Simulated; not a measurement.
# FeSe3: a trial structure relaxed, part 2 of 3

Aim: relax FeSe3 from this start, A15 type (Pm-3n, No. 223), and see where it ends.

DFT PBE, scalar-relativistic, plane waves, PAW. Earlier steps stand in the parts before.

## (3) Rough relaxation on the coarse mesh

The input, input.yaml:

```yaml
crystal:
  lattice:
    - [5.6981835984, 0.0, 0.0]
    - [0.0, 5.6981835984, 0.0]
    - [0.0, 0.0, 5.6981835984]
  atoms:
    - { symbol: Fe, position: [0.0, 0.0, 0.0], spin: 3.86 }
    - { symbol: Fe, position: [0.5, 0.5, 0.5], spin: 3.86 }
    - { symbol: Se, position: [0.0, 0.5, 0.25] }
    - { symbol: Se, position: [0.0, 0.5, 0.75] }
    - { symbol: Se, position: [0.25, 0.0, 0.5] }
    - { symbol: Se, position: [0.75, 0.0, 0.5] }
    - { symbol: Se, position: [0.5, 0.75, 0.0] }
    - { symbol: Se, position: [0.5, 0.25, 0.0] }
basis:
  ecutwfc: 420
kpoints:
  mp_grid: { grid: [4, 4, 4] }
hamiltonian:
  xc: pbe
scf:
  occupations: { method: gaussian, width: 0.1 }
  lower_state_search: "off"
output:
  forces: true
  stress: true
  eigenvalues: true
  populations: true
magnetization:
  spin_polarized: true
relax:
  adjacent_minimum: "off"
  f_tol: 0.04
  max_steps: 70
  cell: { stress_tol: 0.4 }
```

The run is started by

```sh
> dft run input.yaml --threads 1 --pin off --max-ram 2560MiB --backend cpu --events-out ev --progress --plain --runs-dir out
```

Log:

```text
Warning: RAYON_NUM_THREADS=1 ignored (pool sized by the plan → 1); use --threads N
Engine: dft, aarch64-unknown-linux-gnu
Pseudopotentials: kind: paw
Pseudopotential: Fe, paw, valence charge 16, recommended cutoff 420 eV (normal), Fe.paw
Pseudopotential: Se, paw, valence charge 16, recommended cutoff 420 eV (normal), Se.paw
Functional definition: PBE
  parameter kappa = 0.804
  parameter beta = 0.06672455060314922
  exchange = pbe_x(kappa = kappa, mu = beta*pi^2/3)
  correlation = pbe_c(beta = beta)
Crystal: 8 atoms, lattice volume = 185.016 Å³
Basis set: ecut = 420 eV, 3695 PW (Γ), exchange–correlation on 80×80×80 points (8 copies of the dense FFT grid, shifted against one another)
Bands: 82, of which v1, the nominal top of the filled ones, is band 64 counted from 1 (63 counted from 0)
Symmetry: 48 space group operations
Space group: Pm-3n (ITA 223), of the structure as read, at distance tolerance 5.7e-5 Å
Magnetic group: BNS 223.104 (UNI 1606), of the structure as read, at distance tolerance 5.7e-5 Å
k-points: 10 of 64
Non-local potential: Fe, projectors of the file, l = 0: 3, l = 1: 2, l = 2: 3, l = 3: 1
Non-local potential: Se, projectors of the file, l = 0: 2, l = 1: 2, l = 2: 3, l = 3: 1
PAW form: soft (Blöchl's): semilocal exchange-correlation on the pseudo side does not see the compensation charge
PAW one-centre angular grid: Fe, 590 points (default); XC on 64 Gauss nodes
PAW one-centre angular grid: Se, 590 points (default); XC on 64 Gauss nodes
Initial density: superposition of atomic densities (chi_scale 0.1, normalization cell, long waves kept (reshape's long-wave potential 0.00 eV rms))
Starting moments: Σ|m| = 7.72 μB on 2 of 8 sites
Initial wavefunctions: pseudopotential atomic-orbital guess
Functional: x = pbe(κ = 0.804, μ = 0.2195149727645171), c = pbe(β = 0.06672455060314922)
SCF iter   1: F=—  HF=-41788.818505 eV  |F-HF|=—  |Δ(HF+E_count)|=         —  Δρ=3.02e-1 (↑4.50e-2 ↓3.02e-1)  dr2=2.65e2  dr2_m=3.07e1  M=1.100 μB ∫|m|=1.159 μB  β_m=0.30  ethr=3.10e-3  ⟨swp⟩=5.5  Hψ=5344  notcnv=0  defer=5
preconditioner: auto → Kerker (q_TF=auto, 2.566 Å⁻¹)  [metal: Δε(μ)=0.024 eV  Ē_g=9.201 eV  σ=0.100 eV  W_gap=0.13  n_scr=56 (ndim 8)  ℏωp=19.7 eV  f_vac=0.000  D(μ)=7.58/eV (n_scr^D=80)]
spin=Collinear: Kerker preconditioning applied to the charge; magnetization (m = ρ↑ − ρ↓) channel mixes plain (no charge-response kernel on spin).
SCF iter   2: F=—  HF=-41786.396373 eV  |F-HF|=—  |Δ(HF+E_count)|=    2.42e0  Δρ=1.75e-1 (↑1.75e-1 ↓1.28e-1)  dr2=1.67e2  dr2_m=1.10e0  M=6.732 μB ∫|m|=7.780 μB  β_m=0.30  ethr=3.10e-3  ⟨swp⟩=4.1  Hψ=3824  notcnv=0  defer=177
SCF iter   3: F=—  HF=-41770.899840 eV  |F-HF|=—  |Δ(HF+E_count)|=    1.55e1  Δρ=7.32e-2 (↑2.13e-2 ↓7.32e-2)  dr2=1.35e1  dr2_m=1.40e0  M=8.847 μB ∫|m|=8.894 μB  β_m=0.30  ethr=3.10e-3  ⟨swp⟩=3.6  Hψ=3794  notcnv=0  defer=132
Mixer restart at iter 3: flushing history
spin-set hold released at iteration 3 (the charge has settled, or the pull on large starting moments outlasts its swing): the magnetisation degrees of freedom join the quasi-Newton model from the next iteration; the mixer history was flushed
SCF iter   4: F=—  HF=-41772.405127 eV  |F-HF|=—  |Δ(HF+E_count)|=    1.51e0  Δρ=1.60e-1 (↑1.88e-2 ↓1.60e-1)  dr2=7.19e1  dr2_m=9.90e0  M=3.706 μB ∫|m|=3.860 μB  β_m=0.17  ethr=3.10e-3  ⟨swp⟩=3.0  Hψ=3467  notcnv=0  defer=173  recentre
SCF iter   5: F=—  HF=-41770.061712 eV  |F-HF|=—  |Δ(HF+E_count)|=    2.34e0  Δρ=3.69e-2 (↑1.14e-2 ↓3.69e-2)  dr2=2.86e0  dr2_m=3.94e-1  M=8.289 μB ∫|m|=8.326 μB  β_m=0.25  ethr=3.10e-3  ⟨swp⟩=2.6  Hψ=2826  notcnv=0  defer=167
SCF iter   6: F=—  HF=-41769.970738 eV  |F-HF|=—  |Δ(HF+E_count)|=   9.10e-2  Δρ=2.13e-2 (↑4.95e-3 ↓2.13e-2)  dr2=1.69e0  dr2_m=1.87e-1  M=7.005 μB ∫|m|=7.098 μB  β_m=0.15  ethr=2.23e-3  ⟨swp⟩=2.1  Hψ=2264  notcnv=0  defer=160
SCF iter   7: F=—  HF=-41769.939925 eV  |F-HF|=—  |Δ(HF+E_count)|=   3.08e-2  Δρ=7.36e-3 (↑3.37e-3 ↓7.36e-3)  dr2=1.26e-1  dr2_m=1.36e-2  M=7.742 μB ∫|m|=7.823 μB  β_m=0.25  ethr=1.32e-3  ⟨swp⟩=2.0  Hψ=1604  notcnv=0  defer=160
SCF iter   8: F=—  HF=-41769.938508 eV  |F-HF|=—  |Δ(HF+E_count)|=   1.42e-3  Δρ=8.25e-3 (↑2.12e-3 ↓8.25e-3)  dr2=1.73e-1  dr2_m=2.32e-2  M=7.849 μB ∫|m|=7.943 μB  β_m=0.25  ethr=9.87e-5  ⟨swp⟩=2.0  Hψ=1984  notcnv=0  defer=160
SCF iter   9: F=—  HF=-41769.931095 eV  |F-HF|=—  |Δ(HF+E_count)|=   7.41e-3  Δρ=2.31e-3 (↑8.17e-4 ↓2.31e-3)  dr2=1.64e-2  dr2_m=1.62e-3  M=7.744 μB ∫|m|=7.849 μB  β_m=0.35  ethr=9.87e-5  ⟨swp⟩=1.4  Hψ=1567  notcnv=0  defer=160
SCF iter  10: F=—  HF=-41769.929780 eV  |F-HF|=—  |Δ(HF+E_count)|=   1.32e-3  Δρ=1.16e-3 (↑2.85e-4 ↓1.16e-3)  dr2=3.64e-3  dr2_m=5.71e-4  M=7.680 μB ∫|m|=7.793 μB  β_m=0.68  ethr=1.28e-5  ⟨swp⟩=1.0  Hψ=1480  notcnv=0  defer=160
SCF iter  11: F=—  HF=-41769.930051 eV  |F-HF|=—  |Δ(HF+E_count)|=   2.72e-4  Δρ=1.45e-3 (↑2.34e-4 ↓1.45e-3)  dr2=5.45e-3  dr2_m=9.22e-4  M=7.668 μB ∫|m|=7.784 μB  β_m=0.58  ethr=2.84e-6  ⟨swp⟩=1.0  Hψ=1504  notcnv=0  defer=160
SCF iter  12: F=—  HF=-41769.929950 eV  |F-HF|=—  |Δ(HF+E_count)|=   1.01e-4  Δρ=8.79e-4 (↑1.45e-4 ↓8.79e-4)  dr2=1.93e-3  dr2_m=3.61e-4  M=7.680 μB ∫|m|=7.796 μB  β_m=0.48  ethr=2.84e-6  ⟨swp⟩=1.0  Hψ=1480  notcnv=0  defer=160
SCF iter  13: F=—  HF=-41769.929909 eV  |F-HF|=—  |Δ(HF+E_count)|=   4.16e-5  Δρ=3.76e-4 (↑7.19e-5 ↓3.76e-4)  dr2=3.61e-4  dr2_m=6.95e-5  M=7.691 μB ∫|m|=7.806 μB  β_m=0.74  ethr=1.51e-6  ⟨swp⟩=1.0  Hψ=1480  notcnv=0  defer=160
SCF iter  14: F=—  HF=-41769.929909 eV  |F-HF|=—  |Δ(HF+E_count)|=   1.87e-7  Δρ=2.60e-5 (↑2.07e-5 ↓2.60e-5)  dr2=4.55e-6  dr2_m=9.94e-8  M=7.699 μB ∫|m|=7.813 μB  β_m=0.76  ethr=2.82e-7  ⟨swp⟩=1.0  Hψ=1480  notcnv=0  defer=160
SCF iter  15: F=—  HF=-41769.929882 eV  |F-HF|=—  |Δ(HF+E_count)|=   2.64e-5  Δρ=1.12e-4 (↑1.49e-5 ↓1.12e-4)  dr2=3.08e-5  dr2_m=5.16e-6  M=7.703 μB ∫|m|=7.817 μB  β_m=0.76  ethr=3.55e-9  ⟨swp⟩=1.9  Hψ=1782  notcnv=0  defer=160
SCF iter  16: F=—  HF=-41769.929881 eV  |F-HF|=—  |Δ(HF+E_count)|=   8.56e-7  Δρ=9.81e-6 (↑2.38e-6 ↓9.81e-6)  dr2=3.16e-7  dr2_m=3.09e-8  M=7.701 μB ∫|m|=7.815 μB  β_m=0.88  ethr=3.55e-9  ⟨swp⟩=1.9  Hψ=1603  notcnv=0  defer=160
SCF iter  17: F=-41769.929881 eV  HF=-41769.929881 eV  |F-HF|=1.19e-8  |Δ(HF+E_count)|=   4.37e-9  Δρ=1.98e-6 (↑7.77e-7 ↓1.98e-6)  dr2=1.46e-8  dr2_m=7.41e-10  M=7.700 μB ∫|m|=7.815 μB  ethr=7.81e-11  ⟨swp⟩=9.8  Hψ=6731  notcnv=0
SCF 1 converged in 17 iterations: F = -41769.929881 eV  dr2 = 1.46e-8
relax step   1: F+E_penalty+E_count = -41769.92988145 eV  Δ(F+E_penalty+E_count) = +0.000e0 eV  max|allowed force component| = 2.924e-17 eV/Å  Δτ_max = 0.0000 Å  P = -9.619 GPa  Ω = 185.016 Å³  (17 SCF iters, dr2 threshold 1.00e-7 eV, accepted)
[... 20 lines left out ...]
relax step   2: F+E_penalty+E_count = -41771.06379688 eV  Δ(F+E_penalty+E_count) = -1.134e0 eV  max|allowed force component| = 3.236e-17 eV/Å  Δτ_max = 0.0000 Å  P = -3.460 GPa  Ω = 159.255 Å³  energy of the carried Pulay correction = +3.361e-3 eV  (12 SCF iters, dr2 threshold 8.00e-7 eV, accepted)
[... 20 lines left out ...]
relax step   3: F+E_penalty+E_count = -41771.13702222 eV  Δ(F+E_penalty+E_count) = -7.323e-2 eV  max|allowed force component| = 4.401e-17 eV/Å  Δτ_max = 0.0000 Å  P = +1.829 GPa  Ω = 147.731 Å³  energy of the carried Pulay correction = +5.033e-3 eV  (12 SCF iters, dr2 threshold 8.00e-7 eV, accepted)
[... 17 lines left out ...]
relax step   4: F+E_penalty+E_count = -41771.15575936 eV  Δ(F+E_penalty+E_count) = -1.874e-2 eV  max|allowed force component| = 3.069e-17 eV/Å  Δτ_max = 0.0000 Å  P = -0.154 GPa  Ω = 151.523 Å³  energy of the carried Pulay correction = +4.470e-3 eV  (10 SCF iters, dr2 threshold 8.00e-7 eV, accepted)
[... 14 lines left out ...]
relax step   5: F+E_penalty+E_count = -41771.14988268 eV  Δ(F+E_penalty+E_count) = +5.877e-3 eV  max|allowed force component| = 3.015e-17 eV/Å  Δτ_max = 0.0000 Å  P = -0.147 GPa  Ω = 151.523 Å³  stress off target by 1.47e-1 GPa  SCF on the basis re-selected at this cell (its energy is not comparable with the rows above)  (8 SCF iters)
basis re-selected at this cell: Δ(F+E_penalty+E_count) = +5.877e-3 eV, ΔP = +0.007 GPa vs the last step (what re-selecting the basis moved, of the pressure what is left beyond the Pulay correction that the steps carried, after the strain that the cell walked since its last selection, with what the two solves' SCF thresholds leave and, on support functions, any second-order correction that the steps lacked; it is no measure of the basis error at this ecutwfc). The dense FFT grid was sized anew with the basis: this SCF ran on 36×36×36 points, the steps before it on 40×40×40, so part of this shift can come from that change (see relax.cell in the input reference). This SCF's stress stands 1.47e-1 GPa from its target on what of the cell is left free (relax.cell.stress_tol is 4.00e-1 GPa) and its largest allowed force component is 3.01e-17 eV/Å (relax.f_tol is 4.00e-2 eV/Å): within both
SCF converged after 8 iterations
Magnetization: 7.2168 μB (67.6084 up, 60.3916 down)
Absolute magnetization: 7.3524 μB (∫|ρ↑−ρ↓|, with the PAW one-centre terms)
Spin contamination: 0.5525 ħ² per cell (⟨S²⟩ above its minimum at these occupations)
Per-site moments (μB) at R_I (Å): [(3.3364947150453714, 1.22934837985241), (3.3364947150453697, 1.22934837985241), (0.06292094365120605, 1.0995626181516884), (0.06292094365120605, 1.0995626181516884), (0.06292094365120664, 1.0995626181516889), (0.06292094365120587, 1.0995626181516889), (0.06292094365120589, 1.0995626181516889), (0.06292094365120583, 1.0995626181516889)]
Free energy (F): -41771.149883 eV
Harris-Foulkes:  -41771.149883 eV  (|F-HF|=2.28e-9)
Internal energy: -41771.114089 eV  (E = F + TS)
E sigma→0 (E₀):  -41771.131986 eV
Entropy (-TS):   -0.035794 eV (-4.474 meV/atom)
Fermi energy:    12.015871 eV
--- Per-component energies (eV) ---
  E_band       = -2635.675139
  E_kinetic    = 1388.430925
  E_local      = -17363.930819  (includes V_loc(G=0)·N_el)
  E_nonlocal   = -3105.098198
  E_hartree    = 8317.950433
  E_xc         = -851.198349
  E_vxc        = -879.618220  (∫ρ·V_xc dr)
  E_paw        = -14216.527722  (= ΣΔE_a)
  E_vpaw       = 688.645428  (= ΣTr[D̂ρ^β])
  E_aug_tail   = -0.001684  (compensation charges beyond the density's cutoff)
  E_ewald      = -15940.738675
  E_smearing   = -0.035794  (= −TS)
  E_closure    = 0.000000  (closes the sum)
  Σ components = -41771.149883   (vs F -41771.149883, Δ=0.00e0)
--- Forces (eV/Å), atoms counted from 1 ---
  atom   1  Fe    -0.00000000    -0.00000000    -0.00000000
  atom   2  Fe    -0.00000000     0.00000000     0.00000000
  atom   3  Se     0.00000000    -0.00000000    -0.00000000
  atom   4  Se    -0.00000000     0.00000000     0.00000000
  atom   5  Se     0.00000000    -0.00000000     0.00000000
  atom   6  Se    -0.00000000     0.00000000    -0.00000000
  atom   7  Se     0.00000000    -0.00000000    -0.00000000
  atom   8  Se    -0.00000000    -0.00000000     0.00000000
  max |Σ_I F_I| component: 1.30e-17 eV/Å
--- Stress (GPa, compression-positive) ---
       -0.146776      -0.000000      -0.000000
       -0.000000      -0.146776       0.000000
       -0.000000       0.000000      -0.146776
  P = ⅓ Tr σ = -0.1468 GPa (-1.468 kbar)
--- Band table (eV; the first three rows and the last of 20) ---
  k-point 0 ↑: bands = ["-77.3418", "-77.3417", "-43.4019", "-43.4019", "-43.4019", "-43.4018", "-43.4018", "-43.4018", "-36.3692", "-36.3684", "-36.3684", "-36.3211", "-36.3211", "-36.3211", "-36.3193", "-36.3193", "-36.3193", "-36.3162", "-36.3162", "-36.3162", "-36.3049", "-36.3049", "-36.3049", "-36.3045", "-36.3045", "-36.3045", "-36.2187", "-36.2170", "-36.2170", "-36.2164", "-36.2164", "-36.2164", "-36.2159", "-36.2154", "-36.2154", "-36.2154", "-36.2136", "-36.2136", "-3.9785", "-1.8502", "-1.8502", "0.3411", "0.3411", "0.3411", "5.4800", "5.4800", "5.9151", "6.5180", "6.5180", "6.5180", "7.9386", "7.9386", "7.9386", "8.7737", "8.7737", "8.7737", "8.9399", "8.9399", "9.1911", "9.1911", "10.1919", "10.1919", "10.1919", "10.9920", "10.9920", "10.9920", "12.3002", "12.3002", "12.3002", "12.9697", "13.4966", "15.9055", "15.9055", "15.9055", "16.7783", "16.7783", "16.7783", "18.7678", "18.7678", "18.7678", "18.8960", "22.1445"]
[... 3 lines left out ...]
--- Relaxed structure (4 steps of the walk, 4 accepted, 1 SCFs on fresh bases) ---
  F+E_penalty+E_count = -41771.14988268 eV   max|allowed force component| = 3.015e-17 eV/Å   (the final SCF, on the basis selected at the relaxed cell)
  cell:  # Å, volume = 151.5228 Å³
    - [5.331212694068794, -7.623472696532809e-34, -5.135813185032626e-34]
    - [-2.48765951150018e-34, 5.331212694068794, 1.925929944387236e-34]
    - [-5.135813185032626e-34, -2.5679065925163143e-34, 5.331212694068793]
  atoms:
    - { symbol: Fe, position: [-1.032289260241876e-35, 2.0200192718402173e-35, -8.229708144534219e-36] }
    - { symbol: Fe, position: [0.5, 0.5, 0.49999999999999994] }
    - { symbol: Se, position: [-1.0809743652412981e-36, 0.5, 0.24999999999999997] }
    - { symbol: Se, position: [3.273179375666957e-37, 0.5, 0.75] }
    - { symbol: Se, position: [0.25, 1.2828662695891578e-34, 0.49999999999999994] }
    - { symbol: Se, position: [0.75, -2.2026571798606292e-34, 0.49999999999999994] }
    - { symbol: Se, position: [0.5, 0.75, -1.0342146598746209e-35] }
    - { symbol: Se, position: [0.5, 0.25, -1.8923927818982406e-36] }
--- Löwdin populations: 8 sites ---
  site symbol       q [e]    m [muB]
     0     Fe     15.1348     3.3051
     1     Fe     15.1348     3.3051
     2     Se     16.1860     0.0996
     3     Se     16.1860     0.0996
     4     Se     16.1860     0.0996
     5     Se     16.1860     0.0996
     6     Se     16.1860     0.0996
     7     Se     16.1860     0.0996
  spilling = 0.004797 (of n_electrons = 128.000000)
```

It took 2.7 min on 1 thread of Arm Neoverse V1, shared host; peak memory 0.62 GiB.

Step by step:

| step | E - E(step 1) (eV/cell) | largest force component (eV/Å) | pressure (GPa) | volume (Å³) |
| --- | --- | --- | --- | --- |
| 1 | 0.0000 | 0.0000 | -9.62 | 185.02 |
| 2 | -1.1339 | 0.0000 | -3.46 | 159.26 |
| 3 | -1.2071 | 0.0000 | 1.83 | 147.73 |
| 4 | -1.2259 | 0.0000 | -0.15 | 151.52 |
| 5 | -1.2200 | 0.0000 | -0.15 | 151.52 |

Step 1 is the start. Step 5 repeats the geometry before it on a plane-wave basis chosen anew for that cell, so its energy need not be comparable with the rows above.

|  | before | after | change |
| --- | --- | --- | --- |
| a (Å) | 5.698 | 5.331 | -6.4 % |
| b (Å) | 5.698 | 5.331 | -6.4 % |
| c (Å) | 5.698 | 5.331 | -6.4 % |
| volume (Å³/atom) | 23.13 | 18.94 | -18.1 % |
| shortest distance (Å) | 2.849 | 2.666 | -6.4 % |
| space group (0.01 Å) | Pm-3n | Pm-3n | same |

The run keeps the 48 symmetry operations of the start, so it could not have lowered the symmetry.

Per atom:

| atom | moment in the atom's sphere (μB) | Löwdin electrons |
| --- | --- | --- |
| Fe1 | 3.34 | 15.13 |
| Fe2 | 3.34 | 15.13 |
| Se3 | 0.06 | 16.19 |
| Se4 | 0.06 | 16.19 |
| Se5 | 0.06 | 16.19 |
| Se6 | 0.06 | 16.19 |
| Se7 | 0.06 | 16.19 |
| Se8 | 0.06 | 16.19 |

The Löwdin counts miss 0.61 of the 128 electrons, which the atomic orbitals do not span, so they are no charges.

[end of part 2 of 3]
